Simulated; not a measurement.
# Alloy of CuI and AgI (2 of 32 Cu sites exchanged), 64 atoms

Aim: relax the alloy cell and compare the gap by PBEsol, HSE06 and r²SCAN.

All numbers are computed with an electronic-structure code (PAW, plane waves).

**1. The starting cell**

64 atoms (30 Cu, 32 I, 2 Ag); a = 11.943 Å, b = 11.943 Å, c = 11.943 Å, α = 90.00°, β = 90.00°, γ = 90.00°. All atoms were shaken off their sites by about 0.02 Å along each axis; atoms next to an added one may be pushed further to make room.

Steps to follow: (2) PBEsol cell relaxation at the single k point (¼, ¼, ¼), on 1 × NVIDIA GB200 with 8 threads of Arm Neoverse-V2; (3) HSE06 single point at the Γ point alone, on 1 × NVIDIA GB200 with 8 threads of Arm Neoverse-V2; (4) r²SCAN single point at the Γ point alone, on 1 × NVIDIA GB200 with 8 threads of Arm Neoverse-V2.

**2. Relaxing cell and atoms with PBEsol**

File in.yaml:

```yaml
crystal:
  lattice:
    - [11.942862, 0.000000, 0.000000]
    - [0.000000, 11.942862, 0.000000]
    - [0.000000, 0.000000, 11.942862]
  atoms:
    - { symbol: Cu, position: [0.996359, 0.999735, 0.998962] }
    - { symbol: Cu, position: [0.003603, 0.999742, 0.498475] }
    - { symbol: Cu, position: [0.998150, 0.501223, 0.004823] }
    - { symbol: Cu, position: [0.999537, 0.500219, 0.500384] }
    - { symbol: Cu, position: [0.496805, 0.001146, 0.001262] }
    - { symbol: Cu, position: [0.498692, 0.999631, 0.499825] }
    - { symbol: Cu, position: [0.498973, 0.499910, 0.001345] }
    - { symbol: Cu, position: [0.500866, 0.500844, 0.498094] }
    - { symbol: Cu, position: [0.248488, 0.250593, 0.997316] }
    - { symbol: Cu, position: [0.251224, 0.252200, 0.499236] }
    - { symbol: Cu, position: [0.249399, 0.750098, 0.498319] }
    - { symbol: Cu, position: [0.749792, 0.250100, 0.000033] }
    - { symbol: Cu, position: [0.749388, 0.249713, 0.501778] }
    - { symbol: Cu, position: [0.749217, 0.748440, 0.000146] }
    - { symbol: Cu, position: [0.749941, 0.749893, 0.499338] }
    - { symbol: Cu, position: [0.249893, 0.998596, 0.248882] }
    - { symbol: Cu, position: [0.246845, 0.998034, 0.750269] }
    - { symbol: Cu, position: [0.251894, 0.499836, 0.750363] }
    - { symbol: Cu, position: [0.751005, 0.002876, 0.249630] }
    - { symbol: Cu, position: [0.752328, 0.996832, 0.751570] }
    - { symbol: Cu, position: [0.750574, 0.499852, 0.247554] }
    - { symbol: Cu, position: [0.747380, 0.497346, 0.749575] }
    - { symbol: Cu, position: [0.001387, 0.246781, 0.247719] }
    - { symbol: Cu, position: [0.001759, 0.250392, 0.750718] }
    - { symbol: Cu, position: [0.002296, 0.751771, 0.246784] }
    - { symbol: Cu, position: [0.000961, 0.749253, 0.748831] }
    - { symbol: Cu, position: [0.499546, 0.248421, 0.250115] }
    - { symbol: Cu, position: [0.498670, 0.250501, 0.752819] }
    - { symbol: Cu, position: [0.498836, 0.751012, 0.250400] }
    - { symbol: Cu, position: [0.499508, 0.749413, 0.752664] }
    - { symbol: I, position: [0.126947, 0.125051, 0.125479] }
    - { symbol: I, position: [0.122971, 0.122573, 0.623621] }
    - { symbol: I, position: [0.125139, 0.626665, 0.124054] }
    - { symbol: I, position: [0.125209, 0.625656, 0.626637] }
    - { symbol: I, position: [0.626195, 0.124951, 0.128678] }
    - { symbol: I, position: [0.627246, 0.126014, 0.624349] }
    - { symbol: I, position: [0.625982, 0.623753, 0.123816] }
    - { symbol: I, position: [0.624526, 0.626607, 0.623901] }
    - { symbol: I, position: [0.377118, 0.375571, 0.123251] }
    - { symbol: I, position: [0.372164, 0.376036, 0.625746] }
    - { symbol: I, position: [0.372731, 0.875631, 0.123833] }
    - { symbol: I, position: [0.375246, 0.874160, 0.625589] }
    - { symbol: I, position: [0.873564, 0.373982, 0.125408] }
    - { symbol: I, position: [0.872621, 0.376349, 0.626228] }
    - { symbol: I, position: [0.872861, 0.877217, 0.121110] }
    - { symbol: I, position: [0.873185, 0.875571, 0.625066] }
    - { symbol: I, position: [0.373919, 0.123435, 0.377303] }
    - { symbol: I, position: [0.374160, 0.127289, 0.875332] }
    - { symbol: I, position: [0.372751, 0.626487, 0.377196] }
    - { symbol: I, position: [0.379444, 0.627245, 0.877871] }
    - { symbol: I, position: [0.874979, 0.125861, 0.375220] }
    - { symbol: I, position: [0.873674, 0.122127, 0.875292] }
    - { symbol: I, position: [0.873371, 0.623739, 0.374137] }
    - { symbol: I, position: [0.875654, 0.624421, 0.875889] }
    - { symbol: I, position: [0.125021, 0.376483, 0.374977] }
    - { symbol: I, position: [0.123792, 0.375414, 0.875344] }
    - { symbol: I, position: [0.130714, 0.876229, 0.372355] }
    - { symbol: I, position: [0.128178, 0.872474, 0.874671] }
    - { symbol: I, position: [0.623617, 0.380494, 0.378724] }
    - { symbol: I, position: [0.623417, 0.375116, 0.875895] }
    - { symbol: I, position: [0.626124, 0.876028, 0.375339] }
    - { symbol: I, position: [0.623621, 0.879406, 0.876068] }
    - { symbol: Ag, position: [0.248867, 0.751064, 0.997437] }
    - { symbol: Ag, position: [0.248451, 0.502411, 0.247690] }
  symmetry: { detect: false }
kpoints:
  mp_grid: { grid: [1, 1, 1], shift: [0.25, 0.25, 0.25] }
hamiltonian:
  xc: pbesol
scf:
  occupations: { method: fermi_dirac, width: 0.01 }
relax:
  f_tol: 0.03
  max_steps: 80
  escape_saddle: false
  adjacent_minimum: "off"
  cell: { fix: [shape] }
output:
  forces: true
  eigenvalues: true
  populations: true
```

On the command line:

```bash
dft run in.yaml --threads 8 --pin off --max-ram 118750MiB --runs-dir r --events-out ev --progress --plain --backend cuda --devices 0, --max-vram 170GiB
```

From the report of the run (the log itself wasn't saved):

```
                           item             value
                    plane waves             33371
                       k points                 1
                          bands               692
                      electrons              1152
SCF iterations of the last step                 4
               free energy (eV)      -450548.3489
        E at zero smearing (eV)      -450548.3489
              Fermi energy (eV)             9.698
           largest force (eV/Å)  0.014 on atom 63
                 pressure (GPa)              0.01
```

Run time: 9.3 s. Hardware: 1 × NVIDIA GB200 with 8 threads of Arm Neoverse-V2, shared host; peak host memory 2.1 GiB.

The walk (solves on a freshly chosen basis count as rows, and their energies jump a little):

| accepted step | energy change (eV) | largest force component (eV/Å) | SCF cycles | pressure (GPa) |
| --- | --- | --- | --- | --- |
| 1 | 0.000 | 1.708 | 12 | 0.29 |
| 2 | -1.038 | 0.206 | 10 | -0.17 |
| 3 | -1.155 | 0.035 | 10 | 0.08 |
| 4 | -1.157 | 0.010 | 12 | 0.01 |
| 5 | -1.155 | 0.010 | 4 | 0.01 |

Largest shifts, less the median shift:

```
atom  shift (Å)      dx      dy      dz
 I58      0.226  -0.156   0.127  -0.103
 I33      0.221  -0.219  -0.025   0.002
 I41      0.207   0.132   0.103   0.122
 I50      0.195   0.039  -0.131  -0.139
 I55      0.191  -0.115  -0.121   0.093
 I49      0.182   0.132   0.092   0.085
 I39      0.154   0.065  -0.113  -0.083
Cu25      0.138  -0.102   0.030   0.087
```

|  | before | after | change |
| --- | --- | --- | --- |
| a (Å) | 11.943 | 11.939 | -0.03 % |
| b (Å) | 11.943 | 11.939 | -0.03 % |
| c (Å) | 11.943 | 11.939 | -0.03 % |
| volume (Å³/atom) | 26.616 | 26.592 | -0.09 % |

Bond lengths by pair after relaxation (within a distance cut, which drops stretched bonds):

| pair | count | mean (Å) | spread (Å) | least | most |
| --- | --- | --- | --- | --- | --- |
| Ag–I | 8 | 2.754 | 0.009 | 2.738 | 2.762 |
| Cu–I | 120 | 2.575 | 0.007 | 2.557 | 2.586 |

Top filled level 8.697 eV, lowest empty level 10.693 eV: 2.00 eV apart at the single k point (¼, ¼, ¼). This point lies off Γ, so the spacing can exceed the gap by much.

**3. Single point with HSE06**

File in.yaml:

```yaml
crystal:
  lattice:
    - [11.939206, 0.000000, 0.000000]
    - [0.000000, 11.939206, 0.000000]
    - [0.000000, 0.000000, 11.939206]
  atoms:
    - { symbol: Cu, position: [0.996916, 0.003226, 0.000986] }
    - { symbol: Cu, position: [0.999622, 0.000613, 0.500382] }
    - { symbol: Cu, position: [0.993425, 0.496076, 0.995899] }
    - { symbol: Cu, position: [0.997236, 0.501177, 0.502929] }
    - { symbol: Cu, position: [0.503075, 0.003490, 0.998858] }
    - { symbol: Cu, position: [0.500164, 0.001009, 0.500949] }
    - { symbol: Cu, position: [0.505967, 0.498302, 0.998445] }
    - { symbol: Cu, position: [0.503283, 0.498980, 0.503235] }
    - { symbol: Cu, position: [0.248572, 0.247679, 0.997198] }
    - { symbol: Cu, position: [0.250273, 0.248516, 0.502264] }
    - { symbol: Cu, position: [0.248772, 0.753736, 0.503340] }
    - { symbol: Cu, position: [0.750116, 0.249939, 0.999512] }
    - { symbol: Cu, position: [0.749753, 0.250225, 0.500458] }
    - { symbol: Cu, position: [0.749723, 0.750713, 0.999937] }
    - { symbol: Cu, position: [0.750310, 0.750495, 0.500561] }
    - { symbol: Cu, position: [0.248862, 0.003475, 0.253443] }
    - { symbol: Cu, position: [0.250116, 0.002632, 0.748027] }
    - { symbol: Cu, position: [0.248825, 0.497546, 0.747382] }
    - { symbol: Cu, position: [0.750313, 0.001066, 0.250427] }
    - { symbol: Cu, position: [0.749948, 0.000536, 0.749927] }
    - { symbol: Cu, position: [0.749904, 0.500165, 0.250502] }
    - { symbol: Cu, position: [0.750068, 0.499792, 0.749661] }
    - { symbol: Cu, position: [0.997222, 0.247343, 0.248910] }
    - { symbol: Cu, position: [0.999652, 0.250415, 0.749988] }
    - { symbol: Cu, position: [0.993992, 0.754416, 0.254078] }
    - { symbol: Cu, position: [0.996954, 0.749065, 0.747219] }
    - { symbol: Cu, position: [0.502855, 0.247984, 0.251574] }
    - { symbol: Cu, position: [0.500104, 0.249808, 0.749686] }
    - { symbol: Cu, position: [0.506975, 0.752481, 0.252417] }
    - { symbol: Cu, position: [0.502882, 0.751666, 0.748008] }
    - { symbol: I, position: [0.124270, 0.124699, 0.124551] }
    - { symbol: I, position: [0.123297, 0.125112, 0.624639] }
    - { symbol: I, position: [0.107004, 0.624697, 0.124247] }
    - { symbol: I, position: [0.124269, 0.624826, 0.624585] }
    - { symbol: I, position: [0.627189, 0.125271, 0.124899] }
    - { symbol: I, position: [0.624823, 0.124966, 0.624831] }
    - { symbol: I, position: [0.625199, 0.624832, 0.124733] }
    - { symbol: I, position: [0.627193, 0.625197, 0.625000] }
    - { symbol: I, position: [0.382766, 0.366206, 0.116300] }
    - { symbol: I, position: [0.375267, 0.373399, 0.623538] }
    - { symbol: I, position: [0.384038, 0.884324, 0.134032] }
    - { symbol: I, position: [0.375335, 0.876605, 0.626300] }
    - { symbol: I, position: [0.872528, 0.373079, 0.125251] }
    - { symbol: I, position: [0.873298, 0.374138, 0.625706] }
    - { symbol: I, position: [0.872639, 0.876552, 0.124194] }
    - { symbol: I, position: [0.873326, 0.875759, 0.623595] }
    - { symbol: I, position: [0.375350, 0.126352, 0.376498] }
    - { symbol: I, position: [0.375086, 0.123733, 0.873173] }
    - { symbol: I, position: [0.384042, 0.634270, 0.384268] }
    - { symbol: I, position: [0.382917, 0.616394, 0.866225] }
    - { symbol: I, position: [0.873350, 0.123989, 0.375673] }
    - { symbol: I, position: [0.873316, 0.126054, 0.873725] }
    - { symbol: I, position: [0.872863, 0.624381, 0.376274] }
    - { symbol: I, position: [0.872385, 0.625435, 0.873002] }
    - { symbol: I, position: [0.115583, 0.366460, 0.382755] }
    - { symbol: I, position: [0.123934, 0.374591, 0.874193] }
    - { symbol: I, position: [0.124018, 0.875402, 0.375152] }
    - { symbol: I, position: [0.115318, 0.883199, 0.866028] }
    - { symbol: I, position: [0.624880, 0.374749, 0.375067] }
    - { symbol: I, position: [0.627059, 0.372631, 0.872382] }
    - { symbol: I, position: [0.627686, 0.877704, 0.377443] }
    - { symbol: I, position: [0.624838, 0.875414, 0.874570] }
    - { symbol: Ag, position: [0.252813, 0.753346, 0.998912] }
    - { symbol: Ag, position: [0.253015, 0.499584, 0.252792] }
kpoints:
  mp_grid: { grid: [1, 1, 1] }
hamiltonian:
  xc: hse06
scf:
  occupations: { method: fermi_dirac, width: 0.01 }
output:
  forces: true
  eigenvalues: true
  populations: true
  eigenstates: { kpoints: [[0, 0, 0]], e_range: [-6.0, 6.0], localisation: true }
```

On the command line:

```bash
dft run in.yaml --threads 8 --pin off --max-ram 118750MiB --runs-dir r --events-out ev --progress --plain --backend cuda --devices 0, --max-vram 170GiB
```

The log of this run was not kept. Its report gave:

```csv
item,value
plane waves,33371
k points,1
bands,692
electrons,1152
SCF iterations,22
outer exchange loops,3
free energy (eV),-454495.3892
E at zero smearing (eV),-454495.3892
Fermi energy (eV),9.419
largest force (eV/Å),0.066 on atom 33
```

Wall time 54 s (1 × NVIDIA GB200 with 8 threads of Arm Neoverse-V2, shared host); peak host memory 6.6 GiB.

At the Γ point alone the filled levels end at 8.055 eV and the empty ones begin at 10.777 eV, a spacing of 2.72 eV.

Frontier states and how far they spread:

| level (eV) | spin | filling | atoms sharing it | main element | its share | largest atom |
| --- | --- | --- | --- | --- | --- | --- |
| -0.01 | both | 2.00 | 63.2 | I | 0.51 | – |
| -0.01 | both | 2.00 | 63.2 | I | 0.51 | – |
| 0.00 | both | 2.00 | 63.3 | I | 0.50 | – |
| 2.72 | both | 0.00 | 59.2 | Cu | 0.57 | – |

Forces by HSE06 reach 0.07 eV/Å at most on these atoms (on I33).

**4. r²SCAN on the same atoms**

in.yaml: that of step 3 with these lines changed.

```diff
@@ -73,3 +73,3 @@
 hamiltonian:
-  xc: hse06
+  xc: r2scan
 scf:
```

On the command line:

```bash
dft run in.yaml --threads 8 --pin off --max-ram 118750MiB --runs-dir r --events-out ev --progress --plain --backend cuda --devices 0, --max-vram 170GiB
```

Only the run's report was kept, not its log:

| item | value |
| --- | --- |
| plane waves | 43147 |
| k points | 1 |
| bands | 692 |
| electrons | 1152 |
| SCF iterations | 13 |
| free energy (eV) | -455052.7222 |
| E at zero smearing (eV) | -455052.7222 |
| Fermi energy (eV) | 9.689 |
| largest force (eV/Å) | 0.073 on atom 49 |

It took 6.4 s on 1 × NVIDIA GB200 with 8 threads of Arm Neoverse-V2, shared host; peak host memory 4.4 GiB.

Spacing of the frontier levels at the Γ point alone: 1.74 eV (8.814 to 10.559 eV).

Frontier states and how far they spread:

```csv
level (eV),spin,filling,atoms sharing it,main element,its share,largest atom
-0.01,both,2.00,59.4,Cu,0.60,–
-0.01,both,2.00,59.5,Cu,0.60,–
0.00,both,2.00,59.4,Cu,0.60,–
1.74,both,0.00,58.5,Cu,0.59,–
```

Forces by r²SCAN reach 0.07 eV/Å at most on these atoms (on I49).

**5. Results**

| level | time | k points | top filled to lowest empty (eV) |
| --- | --- | --- | --- |
| PBEsol, relaxation | 9.3 s (GPU) | (¼, ¼, ¼) | 2.00 |
| HSE06 | 54 s (GPU) | Γ | 2.72 |
| r²SCAN | 6.4 s (GPU) | Γ | 1.74 |

| quantity | value |
| --- | --- |
| relaxation | 5 recorded steps, 1.16 eV gained |
| largest shift | 0.23 Å (I58) |
| relaxed cell | a = 11.939 Å, b = 11.939 Å, c = 11.939 Å, α = 90.00°, β = 90.00°, γ = 90.00° |
| mean bonds | Ag–I 2.754, Cu–I 2.575 Å |

**What this shows.** Relaxation gains 1.16 eV, with shifts up to 0.23 Å (I58), while the volume changes by -0.1 %. Part of this undoes the random shake of the start. The mean lengths of the listed bonds run from Cu–I 2.57 Å to Ag–I 2.75 Å. At the same k points, r²SCAN gives a spacing 0.98 eV smaller than the 2.72 eV of HSE06. Rows on different k points differ by sampling as well as by level. The HSE06 single point took about 8.5 times as long as the r²SCAN one on the same kind of device. Spin–orbit coupling is left out, which matters for the band edges of the heavier elements here. With one k point the spacing samples only the states that fold onto it, so it can exceed the gap over the zone.
